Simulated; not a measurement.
# Ionising americium step by step, Am⁷²⁺ to Am⁹⁴⁺

The task here is to estimate one member of a computed series from the others.

Method: non-relativistic Kohn-Sham, LDA (Slater exchange, Perdew-Wang correlation), spin-unpolarised, spherical densities, point nucleus. Code: a radial shooting solver on a logarithmic mesh, Libxc functionals.

**What is computed**

| Item | Value |
| --- | --- |
| element | americium (Z = 95) |
| charges | 72 to 94 |
| first configuration | [Ar] 3d5 |
| last configuration | 1s1 |

Outer shells as boxes (Hund's rule):

Am⁷²⁺
```
[Ar] core
3d [↑ ][↑ ][↑ ][↑ ][↑ ]
```

Am⁹⁴⁺
```
1s [↑ ]
```

Set-up of the first run:

Settings of this run:

```text
Z 95
configuration [Ar] 3d5 4s0 4p0
relativity non-relativistic
functional lda,pw
spin unpolarised
nucleus point
```

Among the steps run: Am⁷²⁺, [Ar] 3d5.

One of the session's tables, all rows but one given; the rest of the session is left out.

Radial moments (bohr):

```
level      <r>  outermost maximum (interpolated)  90 % within  nodes
   1s  0.01592                            0.0106       0.0283      0
   2s  0.06614                            0.0570        0.101      1
   2p  0.05573                            0.0441       0.0897      0
   3s   0.1577                             0.150        0.228      2
   3p        ?                                 ?            ?      ?
   3d   0.1276                             0.108        0.194      0
   4s   0.2926                             0.296        0.411      3
   4p   0.2855                             0.288        0.405      2
```

**Question.** Estimate the row for 3p.

As computed: <r>: 0.1486; outermost maximum (interpolated): 0.140; 90 % within: 0.219; nodes: 1. In the column «<r>» it lies between 3d (0.1276) and 3s (0.1577).

To keep in mind: Relativity is left out here, which matters for elements this heavy. Spin polarisation and multiplet splitting are left out, so open shells lie too high by an amount that depends on their filling.

Time and hardware: 23 timed runs behind this took 0.01 to 0.05 s of wall time each (median 0.04 s), on one thread (processor not recorded).
